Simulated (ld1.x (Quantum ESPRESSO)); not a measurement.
# Zn: generating and testing a PAW potential

Do these settings give a usable potential? It is generated, then checked for transferability, scattering, ghosts and hardness.

Method: ld1.x (Quantum ESPRESSO) 7.5, PBEsol, scalar-relativistic.

### 1 The design

Typed settings, in words:

* element: zinc (Zn, Z = 30)
* type: PAW
* frozen core: [Ne]
* valence charge: 20
* reference configuration: 3s2 3p6 3d10 4s2 4p0
* partial waves: 3s (bound): rcut 0.95, rcutus 1.10 bohr; 4s (bound): rcut 0.95, rcutus 1.10 bohr; 3p (bound): rcut 1.20, rcutus 1.45 bohr; 4p (bound, empty): rcut 1.20, rcutus 1.45 bohr; 3d (bound): rcut 1.15, rcutus 1.45 bohr; 3d channel at 4.5 Ry: rcut 1.15, rcutus 1.45 bohr
* local potential: all-electron potential smoothed inside 1.05 bohr (lloc = -1)
* core correction: Bessel-smoothed model core inside 0.95 bohr
* augmentation charge: PSQ, radius 0.85 bohr

### 2 The generation run

Zn.in

```
 &input
   title='Zn', zed=30., rel=1, dft='PBESOL', iswitch=3,
   config='[Ar] 3d10 4s2 4p0',
   nld=3, rlderiv=1.60, eminld=-11.0, emaxld=5.0, deld=0.04
 /
 &inputp
   pseudotype=3, lpaw=.true., tm=.true., lloc=-1, rcloc=1.05,
   nlcc=.true., new_core_ps=.true., rcore=0.95,
   which_augfun='PSQ', rmatch_augfun=0.85,
   file_pseudopw='Zn.UPF', file_wfcaegen='ae.wfc', file_wfcncgen='nc.wfc', file_beta='beta', file_chi='chi', file_wfcusgen='us.wfc'
 /
6
3S  1  0   2.00   0.00  0.95  1.10  0.0
4S  2  0   2.00   0.00  0.95  1.10  0.0
3P  2  1   6.00   0.00  1.20  1.45  0.0
4P  3  1   0.00   0.00  1.20  1.45  0.0
3D  3  2  10.00   0.00  1.15  1.45  0.0
3D  3  2   0.00   4.50  1.15  1.45  0.0
 &test
   configts(1)='3s2 3p6 3d10 4s2 4p0'
 /
```

Launch:

```console
$ ld1.x < Zn.in > Zn.out
```

Output in Zn.out (without the banner and most projector matrices):

```text
     Program LD1 v.7.5
     --------------------------- All-electron run ----------------------------

     Zn
     scalar relativistic calculation

     atomic number is 30.00
     dft =PBESOL   lsd =0 sic =0 latt =0  beta=0.20 tr2=1.0E-14
     Exchange-correlation= PBESOL
                           (   1   4  10   8   0   0   0)
     mesh =1201 r(mesh) =  99.36527 a.u. xmin = -7.00 dx = 0.01250
     1 Ry =  13.60569312 eV, c = 137.03599908

     n l     nl                  e(Ry)          e(Ha)          e(eV)
     1 0     1S 1( 2.00)      -699.5044      -349.7522     -9517.2419
     2 0     2S 1( 2.00)       -85.0583       -42.5292     -1157.2776
     2 1     2P 1( 6.00)       -73.7533       -36.8766     -1003.4647
     3 0     3S 1( 2.00)        -9.4756        -4.7378      -128.9227
     3 1     3P 1( 6.00)        -6.1192        -3.0596       -83.2557
     3 2     3D 1(10.00)        -0.7474        -0.3737       -10.1684
     4 0     4S 1( 2.00)        -0.4408        -0.2204        -5.9977
     4 1     4P 1( 0.00)        -0.0790        -0.0395        -1.0753

     final scf error:  5.9E-15 reached in  28 iterations

     Etot =   -3589.203378 Ry,   -1794.601689 Ha,  -48833.599715 eV

     Ekin =    3645.971382 Ry,    1822.985691 Ha,   49605.967760 eV
     Encl =   -8652.161112 Ry,   -4326.080556 Ha, -117718.648944 eV
     Eh   =    1557.122957 Ry,     778.561478 Ha,   21185.737103 eV
     Exc  =    -140.136604 Ry,     -70.068302 Ha,   -1906.655635 eV

     normalization and overlap integrals

     s(1S/1S) =  1.000000  <r> =   0.0503  <r2> =    0.0034  r(max) =   0.0329
     s(2S/2S) =  1.000000  <r> =   0.2264  <r2> =    0.0604  r(max) =   0.1894
     s(2P/2P) =  1.000000  <r> =   0.1984  <r2> =    0.0483  r(max) =   0.1513
     s(3S/3S) =  1.000000  <r> =   0.6815  <r2> =    0.5371  r(max) =   0.5908
     s(3P/3P) =  1.000000  <r> =   0.7137  <r2> =    0.6024  r(max) =   0.5908
     s(3D/3D) =  1.000000  <r> =   0.9119  <r2> =    1.1332  r(max) =   0.5620
     s(4S/4S) =  1.000000  <r> =   2.6422  <r2> =    8.2026  r(max) =   2.0882
     s(4P/4P) =  1.000000  <r> =   4.2950  <r2> =   22.8714  r(max) =   3.0383

     ------------------------ End of All-electron run ------------------------

     --------------------- Generating PAW atomic setup --------------------

      Generating local potential from pseudized AE potential:
      Matching radius rcloc =   1.0500

      Local pseudo, rcloc= 1.050 Estimated cut-off energy=    22.62 Ry

      Computing core charge for nlcc:

       r > 0.95 : true rho core
      Core charge pseudized with two Bessel functions
      Integrated core pseudo-charge :   0.02
      Wfc-us  3S rcutus= 1.104  Estimated cut-off energy=    44.14 Ry
      Wfc-us  4S rcutus= 1.104  Estimated cut-off energy=    89.48 Ry
      Wfc-us  3P rcutus= 1.453  Estimated cut-off energy=    41.15 Ry
      Wfc-us  4P rcutus= 1.453  Estimated cut-off energy=    78.05 Ry
      Wfc-us  3D rcutus= 1.453  Estimated cut-off energy=    55.43 Ry
      Wfc-us  3D rcutus= 1.453  Estimated cut-off energy=    49.15 Ry

     Required augmentation: PSQ   radius:    0.850000

     Q pseudized with Bessel functions
     Expected ecutrho=     594.9028 due to l1=  2   l2=  2

     Estimated PAW energy = -547.000099 Ryd

     The PAW screened D coefficients
     7.36351     3.46254     0.00000     0.00000     0.00000     0.00000
     3.46254     1.11300     0.00000     0.00000     0.00000     0.00000
     0.00000     0.00000    -4.61105     0.48637     0.00000     0.00000
     0.00000     0.00000     0.48637    -0.13246     0.00000     0.00000
     0.00000     0.00000     0.00000     0.00000    -1.59997     0.14467
     0.00000     0.00000     0.00000     0.00000     0.14467     0.90932

     The PAW descreened D coefficients (US)
    -0.22085    -0.93560     0.00000     0.00000     0.00000     0.00000
    -0.93560    -1.28218     0.00000     0.00000     0.00000     0.00000
     0.00000     0.00000     5.85559    -0.46554     0.00000     0.00000
     0.00000     0.00000    -0.46554    -1.89720     0.00000     0.00000
     0.00000     0.00000     0.00000     0.00000     8.40194     6.03023
     0.00000     0.00000     0.00000     0.00000     6.03023     2.34832

     ------------------- End of pseudopotential generation -------------------

     [... the all-electron block is printed once more ...]


     Computing logarithmic derivative in   1.59611
     Computing logarithmic derivative in   1.59611
     Computing the partial wave expansion
     R is outside the sphere for l=    0 j= 0.00
     R is outside the sphere for l=    0 j= 0.00
     R is outside the sphere for l=    1 j= 0.00
     R is outside the sphere for l=    1 j= 0.00
     R is outside the sphere for l=    2 j= 0.00
     R is outside the sphere for l=    2 j= 0.00

     ---------------------- Testing the pseudopotential ----------------------

     Zn
     scalar relativistic calculation

     atomic number is 30.00   valence charge is 20.00
     dft = SLA  PW   PSX  PSC   lsd =0 sic =0 latt =0  beta=0.20 tr2=1.0E-14
     mesh =1201 r(mesh) =  99.36527 xmin = -7.00 dx = 0.01250

     n l     nl             e AE (Ry)        e PS (Ry)    De AE-PS (Ry)
     1 0     3S   1( 2.00)       -9.47565       -9.47558       -0.00006
     2 1     3P   1( 6.00)       -6.11918       -6.11913       -0.00005
     3 2     3D   1(10.00)       -0.74737       -0.74733       -0.00004
     2 0     4S   1( 2.00)       -0.44082       -0.44081       -0.00001
     3 1     4P   1( 0.00)       -0.07904       -0.07903       -0.00000

     eps = 8.2E-15  iter =  9

     Etot =   -3589.203378 Ry,   -1794.601689 Ha,  -48833.599715 eV
     Etotps =  -547.000067 Ry,    -273.500034 Ha,   -7442.315053 eV

     Ekin =     502.731561 Ry,     251.365781 Ha,    6840.011344 eV
     Encl =   -1312.187521 Ry,    -656.093761 Ha,  -17853.220737 eV
     Ehrt =     402.592718 Ry,     201.296359 Ha,    5477.552974 eV
     Ecxc =    -140.136825 Ry,     -70.068412 Ha,   -1906.658635 eV
     (Ecc =      -0.007457 Ry,      -0.003728 Ha,      -0.101453 eV)

     ---------------------- End of pseudopotential test ----------------------
```

Run time: 1.4 s. Hardware: 1 thread of Neoverse-V2, shared host. This counts the later configuration tests of the new file too.

All-electron and pseudo partial waves u(r) = r·R(r), from the program's wave files:

| r (bohr) | 3d AE | 3d PS | 4s AE | 4s PS |
| --- | --- | --- | --- | --- |
| 0.072 | 0.0583 | 0.0012 | 0.0239 | -0.1595 |
| 0.145 | 0.2584 | 0.0092 | 0.1681 | -0.3043 |
| 0.217 | 0.5021 | 0.0298 | 0.1045 | -0.4163 |
| 0.290 | 0.7200 | 0.0675 | -0.0421 | -0.4886 |
| 0.362 | 0.8775 | 0.1225 | -0.1728 | -0.5155 |
| 0.435 | 0.9772 | 0.1952 | -0.2537 | -0.4992 |
| 0.507 | 1.0249 | 0.2796 | -0.2790 | -0.4470 |
| 0.580 | 1.0347 | 0.3721 | -0.2594 | -0.3672 |
| 0.652 | 1.0179 | 0.4631 | -0.2088 | -0.2726 |
| 0.725 | 0.9836 | 0.5478 | -0.1378 | -0.1708 |
| 0.798 | 0.9389 | 0.6182 | -0.0566 | -0.0703 |
| 0.870 | 0.8895 | 0.6689 | 0.0269 | 0.0229 |
| 0.942 | 0.8379 | 0.6985 | 0.1093 | 0.1089 |
| 1.015 | 0.7855 | 0.7069 | 0.1889 | 0.1890 |
| 1.088 | 0.7342 | 0.6960 | 0.2626 | 0.2626 |
| 1.160 | 0.6856 | 0.6705 | 0.3288 | 0.3288 |
| 1.232 | 0.6394 | 0.6352 | 0.3879 | 0.3879 |
| 1.305 | 0.5953 | 0.5948 | 0.4408 | 0.4408 |
| 1.378 | 0.5539 | 0.5540 | 0.4868 | 0.4868 |
| 1.450 | 0.5158 | 0.5158 | 0.5258 | 0.5258 |
| 1.522 | 0.4803 | 0.4803 | 0.5587 | 0.5587 |
| 1.595 | 0.4469 | 0.4469 | 0.5866 | 0.5866 |
| 1.668 | 0.4158 | 0.4158 | 0.6093 | 0.6093 |
| 1.740 | 0.3874 | 0.3874 | 0.6270 | 0.6270 |
| 1.812 | 0.3610 | 0.3610 | 0.6406 | 0.6406 |
| 1.885 | 0.3362 | 0.3362 | 0.6506 | 0.6506 |

### 3 Testing the new file in other configurations

Zn.test.in

```
 &input
   title='Zn', zed=30., rel=1, dft='PBESOL', iswitch=2,
   config='[Ar] 3d10 4s2 4p0'
 /
 &test
   file_pseudo='Zn.UPF', nconf=8,
   configts(1)='3s2 3p6 3d10 4s2 4p0',
   configts(2)='3s2 3p6 3d10 4s1 4p0',
   configts(3)='3s2 3p6 3d10 4s0 4p0',
   configts(4)='3s2 3p6 3d9 4s0 4p0',
   configts(5)='3s2 3p6 3d9 4s2 4p0',
   configts(6)='3s2 3p6 3d8 4s0 4p0',
   configts(7)='3s2 3p6 3d10 4s1.5 4p0',
   configts(8)='3s2 3p6 3d9 4s2 4p1'
 /
```

Launch:

```console
$ ld1.x < Zn.test.in > Zn.test.out
```

Zn.test.out, the pseudopotential blocks, each with the warnings that came before it:

```text
     ---------------------- Testing the pseudopotential ----------------------

     Zn
     scalar relativistic calculation

     atomic number is 30.00   valence charge is 20.00
     dft =SLA  PW   PSX  PSC   lsd =0 sic =0 latt =0  beta=0.20 tr2=1.0E-14
     mesh =1201 r(mesh) =  99.36527 xmin = -7.00 dx = 0.01250

     n l     nl             e AE (Ry)        e PS (Ry)    De AE-PS (Ry)
     1 0     3S   1( 2.00)       -9.47565       -9.47558       -0.00006
     2 1     3P   1( 6.00)       -6.11918       -6.11913       -0.00005
     3 2     3D   1(10.00)       -0.74737       -0.74733       -0.00004
     2 0     4S   1( 2.00)       -0.44082       -0.44081       -0.00001
     3 1     4P   1( 0.00)       -0.07904       -0.07903       -0.00000

     eps = 6.4E-15  iter =  9

     Etot =   -3589.203378 Ry,   -1794.601689 Ha,  -48833.599715 eV
     Etotps =  -547.000074 Ry,    -273.500037 Ha,   -7442.315150 eV

     Ekin =     502.731555 Ry,     251.365778 Ha,    6840.011267 eV
     Encl =   -1312.187524 Ry,    -656.093762 Ha,  -17853.220775 eV
     Ehrt =     402.592719 Ry,     201.296360 Ha,    5477.552994 eV
     Ecxc =    -140.136825 Ry,     -70.068412 Ha,   -1906.658636 eV
     (Ecc =      -0.007457 Ry,      -0.003728 Ha,      -0.101453 eV)

     ---------------------- End of pseudopotential test ----------------------

     ---------------------- Testing the pseudopotential ----------------------

     Zn
     [...]
     n l     nl             e AE (Ry)        e PS (Ry)    De AE-PS (Ry)
     1 0     3S   1( 2.00)      -10.18654      -10.18508       -0.00145
     2 1     3P   1( 6.00)       -6.83114       -6.82972       -0.00142
     3 2     3D   1(10.00)       -1.45468       -1.45368       -0.00101
     2 0     4S   1( 1.00)       -1.02785       -1.02798        0.00013
     3 1     4P   1( 0.00)       -0.56657       -0.56936        0.00278

     eps = 9.4E-15  iter = 17

     Etot =   -3588.475779 Ry,   -1794.237890 Ha,  -48823.700231 eV
     Etotps =  -546.272335 Ry,    -273.136168 Ha,   -7432.413755 eV
     dEtot_ae =       0.727599 Ry
     dEtot_ps =       0.727739 Ry,   Delta E=      -0.000140 Ry

     [...]
     ---------------------- End of pseudopotential test ----------------------

     ---------------------- Testing the pseudopotential ----------------------

     Zn
     [...]
     n l     nl             e AE (Ry)        e PS (Ry)    De AE-PS (Ry)
     1 0     3S   1( 2.00)      -11.00698      -11.00391       -0.00306
     2 1     3P   1( 6.00)       -7.65251       -7.64951       -0.00300
     3 2     3D   1(10.00)       -2.26633       -2.26412       -0.00221
     2 0     4S   1( 0.00)       -1.67795       -1.67824        0.00029
     3 1     4P   1( 0.00)       -1.13417       -1.15286        0.01869  !

     eps = 2.3E-15  iter = 12

     Etot =   -3587.127202 Ry,   -1793.563601 Ha,  -48805.351898 eV
     Etotps =  -544.923408 Ry,    -272.461704 Ha,   -7414.060658 eV
     dEtot_ae =       2.076176 Ry
     dEtot_ps =       2.076667 Ry,   Delta E=      -0.000491 Ry

     [...]
     ---------------------- End of pseudopotential test ----------------------

     Warning: n=3, l=1 expected 1 nodes, found 2
     ---------------------- Testing the pseudopotential ----------------------

     Zn
     [...]
     n l     nl             e AE (Ry)        e PS (Ry)    De AE-PS (Ry)
     1 0     3S   1( 2.00)      -12.54750      -12.57160        0.02410  !
     2 1     3P   1( 6.00)       -9.17772       -9.20033        0.02261  !
     3 2     3D   1( 9.00)       -3.72556       -3.74519        0.01963  !
     2 0     4S   1( 0.00)       -2.59338       -2.59497        0.00159
     3 1     4P   1( 0.00)       -1.93722       -2.21992        0.28270  !

     eps = 4.3E-15  iter = 23

     Etot =   -3584.149866 Ry,   -1792.074933 Ha,  -48764.843178 eV
     Etotps =  -541.939346 Ry,    -270.969673 Ha,   -7373.460438 eV
     dEtot_ae =       5.053512 Ry
     dEtot_ps =       5.060728 Ry,   Delta E=      -0.007216 Ry

     [...]
     ---------------------- End of pseudopotential test ----------------------

     ---------------------- Testing the pseudopotential ----------------------

     Zn
     [...]
     n l     nl             e AE (Ry)        e PS (Ry)    De AE-PS (Ry)
     1 0     3S   1( 2.00)      -10.73501      -10.75367        0.01866  !
     2 1     3P   1( 6.00)       -7.36605       -7.38345        0.01741  !
     3 2     3D   1( 9.00)       -1.93657       -1.95107        0.01451  !
     2 0     4S   1( 2.00)       -1.17029       -1.17013       -0.00016
     3 1     4P   1( 0.00)       -0.65881       -0.71919        0.06038  !

     eps = 8.7E-15  iter = 23

     Etot =   -3587.885309 Ry,   -1793.942655 Ha,  -48815.666476 eV
     Etotps =  -545.676131 Ry,    -272.838066 Ha,   -7424.301987 eV
     dEtot_ae =       1.318069 Ry
     dEtot_ps =       1.323943 Ry,   Delta E=      -0.005874 Ry

     [...]
     ---------------------- End of pseudopotential test ----------------------
```

3 tests gave no usable energy difference (3s2 3p6 3d8 4s0 4p0; 3s2 3p6 3d10 4s1.5 4p0; 3s2 3p6 3d9 4s2 4p1); the test run stopped with "negative rho".

Excitation and ionisation energies from 3s2 3p6 3d10 4s2 4p0, with the error of the potential. A star marks tests that logged a warning.

| valence configuration | charge | ΔE all-electron (eV) | error AE − PS (meV) |
| --- | --- | --- | --- |
| 3s2 3p6 3d10 4s1 4p0 | +1 | 9.899 | -1.9 |
| 3s2 3p6 3d10 4s0 4p0 | +2 | 28.248 | -6.7 |
| 3s2 3p6 3d9 4s0 4p0 * | +3 | 68.757 | -98 |
| 3s2 3p6 3d9 4s2 4p0 | +1 | 17.933 | -80 |

### 4 Logarithmic derivatives

Taken from the files of the generation run. The phase is arctan(r·u′/u) with u = r·R, unwrapped, with energies in Ry. A pole is an energy at which the radial function vanishes at the test radius. The pseudo phase is shifted by a multiple of π to meet the all-electron one at the reference energy. Levels narrower than the energy grid can be missing from the poles. Left out: p, where the overlap operator is not positive , so their phases aren't trusted. The last column is the largest difference on the grid between −1 and +1 Ry.

| channel | radius (bohr) | reference (Ry) | poles AE | poles PS | window around the reference with phases within 0.05 rad (Ry) | largest difference near zero (rad) |
| --- | --- | --- | --- | --- | --- | --- |
| s | 1.60 | -0.44 | -9.32 | -9.32 | the whole range | 0.000 |
| d | 1.60 | -0.75 | -0.10 | -0.10 | the whole range | 0.001 |

Phases (rad) along the scan:

| E (Ry) | d AE | d PS | s AE | s PS |
| --- | --- | --- | --- | --- |
| -11.00 | 1.385 | 1.385 | 1.327 | 1.327 |
| -10.52 | 1.381 | 1.381 | 1.298 | 1.298 |
| -10.04 | 1.377 | 1.376 | 1.215 | 1.216 |
| -9.56 | 1.372 | 1.371 | -0.893 | -0.892 |
| -9.08 | 1.367 | 1.366 | -1.673 | -1.673 |
| -8.60 | 1.361 | 1.361 | -1.736 | -1.736 |
| -8.12 | 1.355 | 1.355 | -1.764 | -1.764 |
| -7.64 | 1.349 | 1.348 | -1.782 | -1.782 |
| -7.16 | 1.341 | 1.341 | -1.798 | -1.798 |
| -6.68 | 1.333 | 1.333 | -1.812 | -1.812 |
| -6.20 | 1.324 | 1.323 | -1.827 | -1.826 |
| -5.72 | 1.314 | 1.313 | -1.841 | -1.841 |
| -5.24 | 1.302 | 1.300 | -1.858 | -1.858 |
| -4.76 | 1.287 | 1.286 | -1.876 | -1.876 |
| -4.28 | 1.270 | 1.269 | -1.896 | -1.896 |
| -3.80 | 1.248 | 1.247 | -1.920 | -1.920 |
| -3.32 | 1.220 | 1.219 | -1.948 | -1.948 |
| -2.84 | 1.181 | 1.179 | -1.982 | -1.982 |
| -2.36 | 1.119 | 1.117 | -2.024 | -2.024 |
| -1.88 | 1.002 | 1.000 | -2.077 | -2.077 |
| -1.40 | 0.687 | 0.684 | -2.147 | -2.147 |
| -0.92 | -0.546 | -0.546 | -2.241 | -2.241 |
| -0.44 | -1.394 | -1.394 | -2.374 | -2.374 |
| 0.04 | -1.616 | -1.617 | -2.566 | -2.566 |
| 0.52 | -1.720 | -1.721 | -2.845 | -2.845 |
| 1.00 | -1.789 | -1.790 | -3.208 | -3.207 |
| 1.48 | -1.846 | -1.848 | -3.584 | -3.584 |
| 1.96 | -1.903 | -1.904 | -3.889 | -3.888 |
| 2.44 | -1.965 | -1.966 | -4.103 | -4.102 |
| 2.92 | -2.039 | -2.040 | -4.250 | -4.249 |
| 3.40 | -2.136 | -2.137 | -4.353 | -4.352 |
| 3.88 | -2.270 | -2.271 | -4.429 | -4.428 |
| 4.36 | -2.468 | -2.468 | -4.487 | -4.486 |
| 4.84 | -2.766 | -2.766 | -4.532 | -4.531 |

### 5 Plane-wave convergence, by spherical Bessel functions

A separate test, outside the generator: the pseudo-atom's Hamiltonian at the reference potential is diagonalised in spherical Bessel functions j_l(qr) that vanish at 20 bohr, with q² up to the cutoff.

No cutoffs are read. The overlap operator is not positive in p (lowest eigenvalue -7.482), so the test is not defined there. The ghost test is not conclusive.

### 6 Results

```
                                                quantity                                                                             value
                                                 cutoffs                                                                    not determined
                                            bound ghosts                                                                    not determined
                            largest test error (AE − PS)  -98 meV, for 3s2 3p6 3d9 4s0 4p0 (this test logged a warning) (3 tests unsolved)
largest phase difference near zero energy, channels read                                                                         0.001 rad
         lowest eigenvalue of the overlap (Bessel basis)                                                                        -7.482 (p)
               density cutoff estimated by the generator                                                                            595 Ry
```

The overlap operator is not positive definite in p, so a plane-wave run would break down once the basis is large enough. By total energies transferability is fair where solved: the largest error is 98 meV on 68.8 eV, for 3s2 3p6 3d9 4s0 4p0. That test lies far up in energy; among those under 40 eV, nearer to bonding, the largest error is 80 meV. The test run broke off, so later configurations gave nothing; the verdict rests on few tests. No cutoffs are read. Ghosts could not be judged. Near zero energy the phases of the channels with partial waves that could be evaluated agree within 0.001 rad.
